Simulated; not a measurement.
# Mo4W: one candidate of a structure search, part 3 of 4

The task: take a trial cell of Mo4W to zero force and stress.

DFT PBE, scalar-relativistic, plane waves, PAW.

**5. Full relaxation**

The end of the coarse run is made exact in the group found at a tolerance of 0.06 Å and reduced to its primitive cell.

Input file input.yaml:

```yaml
crystal:
  lattice:
    - [1.4963500702, 0.8639181158, 10.4587199053]
    - [-1.4963500702, 0.8639181158, 10.4587199053]
    - [0.0, -1.7278362317, 10.4587199053]
  atoms:
    - { symbol: Mo, position: [0.0996244129, 0.0996244129, 0.0996244129] }
    - { symbol: Mo, position: [0.6998176805, 0.6998176805, 0.6998176805] }
    - { symbol: Mo, position: [0.3001823195, 0.3001823195, 0.3001823195] }
    - { symbol: Mo, position: [0.9003755871, 0.9003755871, 0.9003755871] }
    - { symbol: W, position: [0.5, 0.5, 0.5] }
basis:
  ecutwfc: 420
kpoints:
  mp_grid: { grid: [12, 12, 12] }
hamiltonian:
  xc: pbe
scf:
  occupations: { method: gaussian, width: 0.1 }
output:
  forces: true
  stress: true
  eigenvalues: true
relax:
  adjacent_minimum: "off"
  f_tol: 0.01
  max_steps: 80
  cell: { stress_tol: 0.05 }
```

Started as:

```console
$ dft run input.yaml --threads 1 --pin off --max-ram 2560MiB --backend cpu --events-out ev --progress --plain --runs-dir out
```

Log:

```text
Warning: RAYON_NUM_THREADS=1 ignored (pool sized by the plan → 1); use --threads N
basis.fft_grid_basis auto: the FFT boxes are laid along the combinations [[1, 0, -1], [0, 1, -1], [0, 0, 1]] of the cell's own vectors, 2.993, 2.993 and 10.600 Å long. The dense box has 24×24×72 points. Along the cell's own vectors, as sized, it would have 72×72×72, 9.00 times as many. Of the 12 symmetry operations that the crystal satisfies within crystal.symmetry.tolerance (time reversal apart; of a slab, those that keep its plane) the dense box along the cell's own vectors carries 12, and the one as laid loses 8 of those. basis.fft_grid_basis: typed keeps the cell's own vectors: state it where this run's energies or levels are differenced outside the engine with another run's, or held beside a run that keeps those vectors.
Engine: dft, x86_64-unknown-linux-gnu
Pseudopotentials: kind: paw
Pseudopotential: Mo, paw, valence charge 14, recommended cutoff 420 eV (normal), Mo.paw
Pseudopotential: W, paw, valence charge 14, recommended cutoff 420 eV (normal), W.paw
Functional definition: PBE
  parameter kappa = 0.804
  parameter beta = 0.06672455060314922
  exchange = pbe_x(kappa = kappa, mu = beta*pi^2/3)
  correlation = pbe_c(beta = beta)
Crystal: 5 atoms, lattice volume = 81.121 Å³
Basis set: ecut = 420 eV, 1559 PW (Γ), FFT grids on a1−a3, a2−a3, a3, exchange–correlation on 48×48×144 points (8 copies of the dense FFT grid, shifted against one another)
Bands: 42, of which v1, the nominal top of the filled ones, is band 35 counted from 1 (34 counted from 0)
Symmetry: 12 space group operations
Space group: R-3m (ITA 166), of the structure as read, at distance tolerance 4.3e-5 Å
k-points: 189 of 1728
Non-local potential: Mo, projectors of the file, l = 0: 3, l = 1: 2, l = 2: 2, l = 3: 1
Non-local potential: W, projectors of the file, l = 0: 3, l = 1: 2, l = 2: 2, l = 3: 1
PAW form: soft (Blöchl's): semilocal exchange-correlation on the pseudo side does not see the compensation charge
PAW one-centre angular grid: Mo, 590 points (default); XC on 64 Gauss nodes
PAW one-centre angular grid: W, 590 points (default); XC on 64 Gauss nodes
Initial density: superposition of atomic densities (neutral atoms: chi_scale 0, normalization atom), corrected by the library's trained network
Initial wavefunctions: pseudopotential atomic-orbital guess
Functional: x = pbe(κ = 0.804, μ = 0.2195149727645171), c = pbe(β = 0.06672455060314922)
SCF iter   1: F=—  HF=-30207.034161 eV  |F-HF|=—  |Δ(HF+E_count)|=         —  Δρ=5.43e-3  dr2=1.84e-2  ethr=1.77e-3  ⟨swp⟩=4.4  Hψ=29931  notcnv=0
preconditioner: auto → Kerker (q_TF=auto, 2.662 Å⁻¹)  [metal: Δε(μ)=0.004 eV  Ē_g=4.091 eV  σ=0.100 eV  W_gap=0.02  n_scr=32 (ndim 8)  ℏωp=22.6 eV  f_vac=0.000  D(μ)=4.71/eV (n_scr^D=52)]
SCF iter   2: F=—  HF=-30207.031709 eV  |F-HF|=—  |Δ(HF+E_count)|=   2.45e-3  Δρ=2.85e-3  dr2=5.60e-3  ethr=2.64e-5  ⟨swp⟩=1.1  Hψ=9484  notcnv=0
SCF iter   3: F=—  HF=-30207.030963 eV  |F-HF|=—  |Δ(HF+E_count)|=   7.46e-4  Δρ=2.92e-4  dr2=7.77e-5  ethr=8.00e-6  ⟨swp⟩=2.5  Hψ=12449  notcnv=0
SCF iter   4: F=—  HF=-30207.030924 eV  |F-HF|=—  |Δ(HF+E_count)|=   3.86e-5  Δρ=5.43e-5  dr2=3.43e-6  ethr=1.11e-7  ⟨swp⟩=2.0  Hψ=10526  notcnv=0
SCF iter   5: F=—  HF=-30207.030923 eV  |F-HF|=—  |Δ(HF+E_count)|=   6.32e-7  Δρ=1.37e-5  dr2=1.52e-7  ethr=4.90e-9  ⟨swp⟩=2.0  Hψ=10168  notcnv=0
SCF iter   6: F=-30207.030923 eV  HF=-30207.030923 eV  |F-HF|=2.50e-9  |Δ(HF+E_count)|=   2.32e-8  Δρ=2.87e-6  dr2=7.06e-9  ethr=1.43e-10  ⟨swp⟩=6.8  Hψ=28191  notcnv=0
SCF 1 converged in 6 iterations: F = -30207.030923 eV  dr2 = 7.06e-9
relax step   1: F+E_penalty+E_count = -30207.03092333 eV  Δ(F+E_penalty+E_count) = +0.000e0 eV  max|allowed force component| = 4.310e-2 eV/Å  Δτ_max = 0.0000 Å  P = +0.867 GPa  Ω = 81.121 Å³  (6 SCF iters, dr2 threshold 1.00e-7 eV, accepted)
Crystal: 5 atoms, lattice volume = 82.611 Å³
Basis set: ecut = 420 eV, 1595 PW (Γ), FFT grids on a1−a3, a2−a3, a3, exchange–correlation on 48×48×144 points (8 copies of the dense FFT grid, shifted against one another)
Initial density: handed on by an earlier stage of this run
Initial wavefunctions: those handed on with the density
iter 1 solved again at ethr=4.30e-6 eV; its pass at ethr=3.10e-3 eV (dr2=3.01e-3 eV) is discarded
SCF iter   1: F=—  HF=-30207.019141 eV  |F-HF|=—  |Δ(HF+E_count)|=         —  Δρ=2.31e-3  dr2=3.00e-3  ethr=4.30e-6  ⟨swp⟩=2.1  Hψ=43430  notcnv=0
preconditioner: auto → Kerker (q_TF=auto, 2.654 Å⁻¹)  [metal: Δε(μ)=0.007 eV  Ē_g=4.036 eV  σ=0.100 eV  W_gap=0.04  n_scr=32 (ndim 8)  ℏωp=22.4 eV  f_vac=0.000  D(μ)=4.54/eV (n_scr^D=52)]
SCF iter   2: F=—  HF=-30207.019025 eV  |F-HF|=—  |Δ(HF+E_count)|=   1.15e-4  Δρ=1.37e-3  dr2=1.09e-3  ethr=4.28e-6  ⟨swp⟩=1.0  Hψ=7938  notcnv=0
SCF iter   3: F=—  HF=-30207.018966 eV  |F-HF|=—  |Δ(HF+E_count)|=   5.94e-5  Δρ=1.18e-4  dr2=7.26e-6  ethr=1.56e-6  ⟨swp⟩=2.8  Hψ=12552  notcnv=0
SCF iter   4: F=—  HF=-30207.018950 eV  |F-HF|=—  |Δ(HF+E_count)|=   1.59e-5  Δρ=2.17e-5  dr2=4.26e-7  ethr=1.04e-8  ⟨swp⟩=2.0  Hψ=10384  notcnv=0
iter 5 did not close the SCF: its close was put off for the readings that it lacked (scf_convergence_deferred on its scf_iter line)
SCF iter   5: F=-30207.018950 eV  HF=-30207.018950 eV  |F-HF|=1.79e-8  |Δ(HF+E_count)|=   9.67e-9  Δρ=5.23e-6  dr2=3.28e-8  ethr=6.09e-10  ⟨swp⟩=2.3  Hψ=10414  notcnv=0
SCF iter   6: F=-30207.018950 eV  HF=-30207.018950 eV  |F-HF|=8.08e-10  |Δ(HF+E_count)|=   4.55e-9  Δρ=1.01e-6  dr2=1.35e-9  ethr=4.68e-11  ⟨swp⟩=2.1  Hψ=21466  notcnv=0
the search or the solves at the SCF's close seem to have found levels that the self-consistency loop had missed (the run counts 1). By its estimate they hold under 1e-12 electrons; where the run keeps them, the occupations were computed again with them
SCF 2 converged in 6 iterations: F = -30207.018950 eV  dr2 = 1.35e-9
relax step   2: F+E_penalty+E_count = -30207.01895019 eV  Δ(F+E_penalty+E_count) = +1.197e-2 eV  max|allowed force component| = 6.675e-2 eV/Å  Δτ_max = 0.0081 Å  P = -3.139 GPa  Ω = 82.611 Å³  energy of the carried Pulay correction = -4.546e-4 eV  (6 SCF iters, dr2 threshold 5.00e-7 eV, rejected (line search))
Crystal: 5 atoms, lattice volume = 81.526 Å³
Basis set: ecut = 420 eV, 1547 PW (Γ), FFT grids on a1−a3, a2−a3, a3, exchange–correlation on 48×48×144 points (8 copies of the dense FFT grid, shifted against one another)
iter 1 solved again at ethr=2.09e-6 eV; its pass at ethr=3.10e-3 eV (dr2=1.47e-3 eV) is discarded
SCF iter   1: F=—  HF=-30207.033609 eV  |F-HF|=—  |Δ(HF+E_count)|=         —  Δρ=1.57e-3  dr2=1.46e-3  ethr=2.09e-6  ⟨swp⟩=2.0  Hψ=43030  notcnv=0
preconditioner: auto → Kerker (q_TF=auto, 2.660 Å⁻¹)  [metal: Δε(μ)=0.003 eV  Ē_g=4.079 eV  σ=0.100 eV  W_gap=0.02  n_scr=32 (ndim 8)  ℏωp=22.5 eV  f_vac=0.000  D(μ)=4.66/eV (n_scr^D=52)]
SCF iter   2: F=—  HF=-30207.033548 eV  |F-HF|=—  |Δ(HF+E_count)|=   6.10e-5  Δρ=9.31e-4  dr2=5.32e-4  ethr=2.09e-6  ⟨swp⟩=1.0  Hψ=7938  notcnv=0
SCF iter   3: F=—  HF=-30207.033516 eV  |F-HF|=—  |Δ(HF+E_count)|=   3.12e-5  Δρ=8.13e-5  dr2=3.25e-6  ethr=7.60e-7  ⟨swp⟩=2.8  Hψ=12349  notcnv=0
SCF iter   4: F=—  HF=-30207.033497 eV  |F-HF|=—  |Δ(HF+E_count)|=   1.98e-5  Δρ=1.47e-5  dr2=1.63e-7  ethr=4.65e-9  ⟨swp⟩=2.4  Hψ=13312  notcnv=0
SCF iter   5: F=—  HF=-30207.033497 eV  |F-HF|=—  |Δ(HF+E_count)|=   5.50e-9  Δρ=3.09e-6  dr2=1.22e-8  ethr=2.33e-10  ⟨swp⟩=2.0  Hψ=10547  notcnv=0
SCF iter   6: F=—  HF=-30207.033497 eV  |F-HF|=—  |Δ(HF+E_count)|=   1.61e-9  Δρ=6.79e-7  dr2=4.25e-10  ethr=1.74e-11  ⟨swp⟩=2.2  Hψ=11258  notcnv=0
SCF iter   7: F=-30207.033497 eV  HF=-30207.033497 eV  |F-HF|=7.28e-12  |Δ(HF+E_count)|=  5.09e-11  Δρ=1.30e-7  dr2=1.91e-11  ethr=1.00e-12  ⟨swp⟩=4.9  Hψ=28021  notcnv=0
SCF 3 converged in 7 iterations: F = -30207.033497 eV  dr2 = 1.91e-11
relax step   3: F+E_penalty+E_count = -30207.03349667 eV  Δ(F+E_penalty+E_count) = -2.573e-3 eV  max|allowed force component| = 1.426e-2 eV/Å  Δτ_max = 0.0024 Å  P = -0.224 GPa  Ω = 81.526 Å³  energy of the carried Pulay correction = -1.245e-4 eV  (7 SCF iters, accepted)
Crystal: 5 atoms, lattice volume = 81.401 Å³
iter 1 solved again at ethr=1.96e-6 eV; its pass at ethr=3.10e-3 eV (dr2=1.37e-3 eV) is discarded
SCF iter   1: F=—  HF=-30207.033672 eV  |F-HF|=—  |Δ(HF+E_count)|=         —  Δρ=5.36e-4  dr2=1.37e-3  ethr=1.96e-6  ⟨swp⟩=2.0  Hψ=35094  notcnv=0
preconditioner: auto → Kerker (q_TF=auto, 2.661 Å⁻¹)  [metal: Δε(μ)=0.006 eV  Ē_g=4.088 eV  σ=0.100 eV  W_gap=0.03  n_scr=32 (ndim 8)  ℏωp=22.5 eV  f_vac=0.000  D(μ)=4.64/eV (n_scr^D=52)]
SCF iter   2: F=—  HF=-30207.033636 eV  |F-HF|=—  |Δ(HF+E_count)|=   3.60e-5  Δρ=2.78e-4  dr2=3.63e-4  ethr=1.96e-6  ⟨swp⟩=1.0  Hψ=7938  notcnv=0
SCF iter   3: F=—  HF=-30207.033604 eV  |F-HF|=—  |Δ(HF+E_count)|=   3.27e-5  Δρ=3.56e-5  dr2=4.36e-6  ethr=5.18e-7  ⟨swp⟩=1.1  Hψ=7965  notcnv=0
iter 4 did not close the SCF: its close was put off for the readings that it lacked (scf_convergence_deferred on its scf_iter line)
SCF iter   4: F=-30207.033603 eV  HF=-30207.033603 eV  |F-HF|=1.13e-7  |Δ(HF+E_count)|=   3.73e-7  Δρ=7.21e-6  dr2=1.35e-7  ethr=6.22e-9  ⟨swp⟩=1.3  Hψ=8208  notcnv=0
iter 5 did not close the SCF: its close was put off for the readings that it lacked (scf_convergence_deferred on its scf_iter line)
SCF iter   5: F=-30207.033603 eV  HF=-30207.033603 eV  |F-HF|=5.31e-9  |Δ(HF+E_count)|=   1.01e-8  Δρ=2.60e-6  dr2=7.14e-9  ethr=1.93e-10  ⟨swp⟩=2.0  Hψ=10202  notcnv=0
SCF iter   6: F=-30207.033603 eV  HF=-30207.033603 eV  |F-HF|=9.46e-11  |Δ(HF+E_count)|=   1.43e-9  Δρ=5.65e-7  dr2=2.61e-10  ethr=1.02e-11  ⟨swp⟩=1.4  Hψ=23084  notcnv=0
the search or the solves at the SCF's close seem to have found levels that the self-consistency loop had missed (the run counts 1). By its estimate they hold under 1e-12 electrons; where the run keeps them, the occupations were computed again with them
SCF 4 converged in 6 iterations: F = -30207.033603 eV  dr2 = 2.61e-10
relax step   4: F+E_penalty+E_count = -30207.03360335 eV  Δ(F+E_penalty+E_count) = -1.067e-4 eV  max|allowed force component| = 7.110e-3 eV/Å  Δτ_max = 0.0022 Å  P = +0.193 GPa  Ω = 81.401 Å³  energy of the carried Pulay correction = -8.588e-5 eV  (6 SCF iters, dr2 threshold 3.91e-7 eV, accepted)
Crystal: 5 atoms, lattice volume = 81.458 Å³
iter 1 solved again at ethr=1.52e-7 eV; its pass at ethr=3.10e-3 eV (dr2=1.06e-4 eV) is discarded
SCF iter   1: F=—  HF=-30207.033677 eV  |F-HF|=—  |Δ(HF+E_count)|=         —  Δρ=1.54e-4  dr2=1.05e-4  ethr=1.52e-7  ⟨swp⟩=2.0  Hψ=35177  notcnv=0
preconditioner: auto → Kerker (q_TF=auto, 2.660 Å⁻¹)  [metal: Δε(μ)=0.001 eV  Ē_g=4.084 eV  σ=0.100 eV  W_gap=0.01  n_scr=32 (ndim 8)  ℏωp=22.5 eV  f_vac=0.000  D(μ)=4.65/eV (n_scr^D=52)]
SCF iter   2: F=—  HF=-30207.033654 eV  |F-HF|=—  |Δ(HF+E_count)|=   2.22e-5  Δρ=8.13e-5  dr2=2.80e-5  ethr=1.50e-7  ⟨swp⟩=1.0  Hψ=7938  notcnv=0
SCF iter   3: F=—  HF=-30207.033653 eV  |F-HF|=—  |Δ(HF+E_count)|=   8.95e-7  Δρ=9.91e-6  dr2=2.94e-7  ethr=4.00e-8  ⟨swp⟩=1.1  Hψ=7966  notcnv=0
iter 4 did not close the SCF: its close was put off for the readings that it lacked (scf_convergence_deferred on its scf_iter line)
SCF iter   4: F=-30207.033653 eV  HF=-30207.033653 eV  |F-HF|=9.86e-9  |Δ(HF+E_count)|=   2.55e-8  Δρ=1.99e-6  dr2=1.15e-8  ethr=4.20e-10  ⟨swp⟩=1.3  Hψ=8192  notcnv=0
iter 5 did not close the SCF: its close was put off for the readings that it lacked (scf_convergence_deferred on its scf_iter line)
SCF iter   5: F=-30207.033653 eV  HF=-30207.033653 eV  |F-HF|=4.22e-10  |Δ(HF+E_count)|=   1.21e-9  Δρ=8.02e-7  dr2=5.99e-10  ethr=1.65e-11  ⟨swp⟩=2.0  Hψ=10246  notcnv=0
SCF iter   6: F=-30207.033653 eV  HF=-30207.033653 eV  |F-HF|=7.28e-12  |Δ(HF+E_count)|=  1.31e-10  Δρ=1.70e-7  dr2=2.16e-11  ethr=1.00e-12  ⟨swp⟩=1.1  Hψ=22334  notcnv=0
SCF 5 converged in 6 iterations: F = -30207.033653 eV  dr2 = 2.16e-11
relax step   5: F+E_penalty+E_count = -30207.03365346 eV  Δ(F+E_penalty+E_count) = -5.011e-5 eV  max|allowed force component| = 7.675e-4 eV/Å  Δτ_max = 0.0007 Å  P = +0.003 GPa  Ω = 81.458 Å³  energy of the carried Pulay correction = -1.036e-4 eV  (6 SCF iters, dr2 threshold 2.62e-7 eV, accepted)
Initial wavefunctions: pseudopotential atomic-orbital guess (no wavefunctions were taken with the density)
iter 1 solved again at ethr=2.38e-9 eV; its pass at ethr=3.10e-3 eV (dr2=1.66e-6 eV) is discarded
SCF iter   1: F=—  HF=-30207.033783 eV  |F-HF|=—  |Δ(HF+E_count)|=         —  Δρ=5.06e-5  dr2=7.34e-8  ethr=2.38e-9  ⟨swp⟩=4.1  Hψ=55143  notcnv=0
SCF iter   2: F=—  HF=-30207.033766 eV  |F-HF|=—  |Δ(HF+E_count)|=   1.71e-5  Δρ=2.58e-5  dr2=1.89e-8  ethr=1.05e-10  ⟨swp⟩=2.3  Hψ=12433  notcnv=0
SCF iter   3: F=—  HF=-30207.033767 eV  |F-HF|=—  |Δ(HF+E_count)|=   9.25e-7  Δρ=6.31e-7  dr2=1.12e-10  ethr=2.70e-11  ⟨swp⟩=2.0  Hψ=14599  notcnv=0
iter 4 did not close the SCF: its close was put off for the readings that it lacked (scf_convergence_deferred on its scf_iter line)
SCF iter   4: F=-30207.033767 eV  HF=-30207.033767 eV  |F-HF|=7.28e-12  |Δ(HF+E_count)|=  1.82e-10  Δρ=1.38e-7  dr2=6.50e-12  ethr=1.00e-12  ⟨swp⟩=1.0  Hψ=7938  notcnv=0
iter 5 did not close the SCF: its close was put off for the readings that it lacked (scf_convergence_deferred on its scf_iter line)
SCF iter   5: F=-30207.033767 eV  HF=-30207.033767 eV  |F-HF|=3.64e-12  |Δ(HF+E_count)|=  3.64e-12  Δρ=1.86e-8  dr2=1.93e-13  ethr=1.00e-12  ⟨swp⟩=1.0  Hψ=7938  notcnv=0
iter 6 did not close the SCF: its close was put off for the readings that it lacked (scf_convergence_deferred on its scf_iter line)
SCF iter   6: F=-30207.033767 eV  HF=-30207.033767 eV  |F-HF|=1.09e-11  |Δ(HF+E_count)|=  7.28e-12  Δρ=2.97e-9  dr2=1.02e-14  ethr=1.00e-12  ⟨swp⟩=1.0  Hψ=7938  notcnv=0
iter 7 did not close the SCF: its close was put off for the readings that it lacked (scf_convergence_deferred on its scf_iter line)
SCF iter   7: F=-30207.033767 eV  HF=-30207.033767 eV  |F-HF|=0.00e0  |Δ(HF+E_count)|=  3.64e-12  Δρ=6.12e-10  dr2=2.90e-16  ethr=1.00e-12  ⟨swp⟩=1.0  Hψ=7938  notcnv=0
SCF iter   8: F=-30207.033767 eV  HF=-30207.033767 eV  |F-HF|=3.64e-12  |Δ(HF+E_count)|=  1.09e-11  Δρ=1.51e-10  dr2=5.88e-17  ethr=1.00e-12  ⟨swp⟩=1.0  Hψ=16632  notcnv=0
SCF 6 converged in 8 iterations: F = -30207.033767 eV  dr2 = 5.88e-17
relax step   6: F+E_penalty+E_count = -30207.03376705 eV  Δ(F+E_penalty+E_count) = -1.136e-4 eV  max|allowed force component| = 7.658e-4 eV/Å  Δτ_max = 0.0000 Å  P = +0.002 GPa  Ω = 81.458 Å³  stress off target by 7.42e-3 GPa  SCF on the basis re-selected at this cell (its energy is not comparable with the rows above)  (8 SCF iters)
basis re-selected at this cell: Δ(F+E_penalty+E_count) = -1.136e-4 eV, ΔP = -0.000 GPa vs the last step (what re-selecting the basis moved, of the pressure what is left beyond the Pulay correction that the steps carried, after the strain that the cell walked since its last selection, with what the two solves' SCF thresholds leave and, on support functions, any second-order correction that the steps lacked; it is no measure of the basis error at this ecutwfc). This SCF's stress stands 7.42e-3 GPa from its target on what of the cell is left free (relax.cell.stress_tol is 5.00e-2 GPa) and its largest allowed force component is 7.66e-4 eV/Å (relax.f_tol is 1.00e-2 eV/Å): within both
SCF converged after 8 iterations
Free energy (F): -30207.033767 eV
Harris-Foulkes:  -30207.033767 eV  (|F-HF|=3.64e-12)
Internal energy: -30207.010517 eV  (E = F + TS)
E sigma→0 (E₀):  -30207.022142 eV
Entropy (-TS):   -0.023250 eV (-4.650 meV/atom)
Fermi energy:    20.299798 eV
--- Per-component energies (eV) ---
  E_band       = -359.839097
  E_kinetic    = 2211.384324
  E_local      = -3928.842024  (includes V_loc(G=0)·N_el)
  E_nonlocal   = 573.204617
  E_hartree    = 1319.131783
  E_xc         = -999.386423
  E_vxc        = -1152.846214  (∫ρ·V_xc dr)
  E_paw        = -21367.730036  (= ΣΔE_a)
  E_vpaw       = -701.003479  (= ΣTr[D̂ρ^β])
  E_aug_tail   = 0.000112  (compensation charges beyond the density's cutoff)
  E_ewald      = -8014.772870
  E_smearing   = -0.023250  (= −TS)
  E_closure    = -0.000000  (closes the sum)
  Σ components = -30207.033767   (vs F -30207.033767, Δ=0.00e0)
--- Forces (eV/Å), atoms counted from 1 ---
  atom   1  Mo     0.00000000     0.00000000    -0.00004229
  atom   2  Mo     0.00000000     0.00000000    -0.00076583
  atom   3  Mo    -0.00000000    -0.00000000     0.00076583
  atom   4  Mo    -0.00000000    -0.00000000     0.00004229
  atom   5  W      0.00000000     0.00000000     0.00000000
  max |Σ_I F_I| component: 1.16e-18 eV/Å
--- Stress (GPa, compression-positive) ---
       -0.000147       0.000000       0.000000
        0.000000      -0.000147       0.000000
        0.000000       0.000000       0.007419
  P = ⅓ Tr σ = 0.0024 GPa (0.024 kbar)
--- Band table (eV; the first three rows and the last of 189) ---
  k-point 0: bands = ["-53.5519", "-40.7133", "-40.6047", "-40.4880", "-40.4065", "-17.9310", "-17.5315", "-17.5315", "-15.3659", "-14.8690", "-14.4801", "-14.4801", "-14.4478", "-14.3733", "-14.3733", "-14.2668", "-14.2668", "-14.1815", "-14.1815", "-13.9958", "12.6301", "14.4503", "15.0310", "15.4468", "15.5366", "18.2254", "18.2254", "18.7365", "18.7365", "18.8024", "18.8024", "19.4736", "19.4736", "19.5454", "19.5454", "19.6166", "19.6697", "21.1870", "21.1870", "21.2014", "21.3601", "21.3601"]
  k-point 1: bands = ["-53.5495", "-40.7040", "-40.5981", "-40.4849", "-40.4061", "-17.9238", "-17.5713", "-17.5407", "-15.3447", "-14.8885", "-14.5393", "-14.4963", "-14.4958", "-14.3876", "-14.3451", "-14.2963", "-14.2705", "-14.2046", "-14.1845", "-14.0029", "12.8569", "14.6360", "15.2083", "15.6150", "15.7155", "18.1584", "18.3085", "18.4622", "18.6243", "18.6808", "18.8136", "18.8691", "19.0113", "19.4157", "19.7968", "20.2342", "20.3322", "20.7604", "20.7793", "21.2225", "21.2490", "21.3759"]
  k-point 2: bands = ["-53.5429", "-40.6776", "-40.5797", "-40.4765", "-40.4061", "-17.9045", "-17.6782", "-17.5655", "-15.2883", "-14.9479", "-14.6842", "-14.5647", "-14.5384", "-14.4216", "-14.3929", "-14.3660", "-14.2860", "-14.2155", "-14.1924", "-14.0304", "13.4907", "15.1145", "15.6242", "15.9516", "16.2560", "17.7225", "17.9430", "18.0131", "18.2676", "18.3059", "18.5290", "19.1984", "19.2759", "19.5771", "19.9577", "20.2369", "20.3349", "20.3665", "20.7143", "20.7695", "21.2010", "21.4502"]
  k-point 188: bands = ["-53.5519", "-40.7137", "-40.6035", "-40.4895", "-40.4058", "-17.9312", "-17.5315", "-17.5315", "-15.3357", "-14.9490", "-14.4787", "-14.4787", "-14.3774", "-14.3774", "-14.3657", "-14.2620", "-14.2620", "-14.1835", "-14.1835", "-14.0279", "12.7827", "13.8754", "15.2089", "15.5668", "15.7629", "18.5263", "18.5263", "18.5574", "18.5574", "18.6660", "18.6660", "19.3662", "19.3662", "19.4125", "19.4125", "19.9550", "19.9962", "20.5939", "20.6240", "21.9195", "21.9195", "22.0220"]
--- Relaxed structure (5 steps of the walk, 4 accepted, 1 SCFs on fresh bases) ---
  F+E_penalty+E_count = -30207.03376705 eV   max|allowed force component| = 7.658e-4 eV/Å   (the final SCF, on the basis selected at the relaxed cell)
  cell:  # Å, volume = 81.4584 Å³
    - [1.5021735952164197, 0.8672803295511436, 10.420888312680727]
    - [-1.5021735952164197, 0.8672803295511436, 10.420888312680727]
    - [1.0628023931562143e-19, -1.7345606591521059, 10.42088831267658]
  atoms:
    - { symbol: Mo, position: [0.09950039897129696, 0.09950039897129696, 0.09950039897129696] }
    - { symbol: Mo, position: [0.6997245187365828, 0.6997245187365828, 0.6997245187365827] }
    - { symbol: Mo, position: [0.30027548126341747, 0.30027548126341747, 0.3002754812634174] }
    - { symbol: Mo, position: [0.900499601028703, 0.900499601028703, 0.900499601028703] }
    - { symbol: W, position: [0.49999999999999994, 0.49999999999999994, 0.49999999999999994] }
```

It took 2.5 min on 1 thread of Intel Xeon Platinum 8375C at 2.90GHz (Ice Lake), shared host; peak memory 0.77 GiB.

Relaxation path:

| step | energy from step 1 (eV/cell) | largest force component (eV/Å) | pressure (GPa) | volume (Å³) |
| --- | --- | --- | --- | --- |
| 1 | 0.0000 | 0.0431 | 0.87 | 81.12 |
| 2 | 0.0120 | 0.0667 | -3.14 | 82.61 |
| 3 | -0.0026 | 0.0143 | -0.22 | 81.53 |
| 4 | -0.0027 | 0.0071 | 0.19 | 81.40 |
| 5 | -0.0027 | 0.0008 | 0.00 | 81.46 |
| 6 | -0.0028 | 0.0008 | 0.00 | 81.46 |

Step 1 is the start. Step 6 repeats the geometry before it on a plane-wave basis chosen anew for that cell, so its energy need not be comparable with the rows above. Step 2 was tried and not accepted.

Lengths and angles in the start's conventional setting:

|  | before | after | change |
| --- | --- | --- | --- |
| a (Å) | 2.993 | 3.004 | +0.4 % |
| b (Å) | 2.993 | 3.004 | +0.4 % |
| c (Å) | 31.376 | 31.263 | -0.4 % |
| volume (Å³/atom) | 16.22 | 16.29 | +0.4 % |
| shortest distance (Å) | 2.704 | 2.698 | -0.2 % |
| space group (0.01 Å) | R-3m | R-3m | same |

The run keeps the 12 symmetry operations of the start, so it could not have lowered the symmetry.

[end of part 3 of 4]
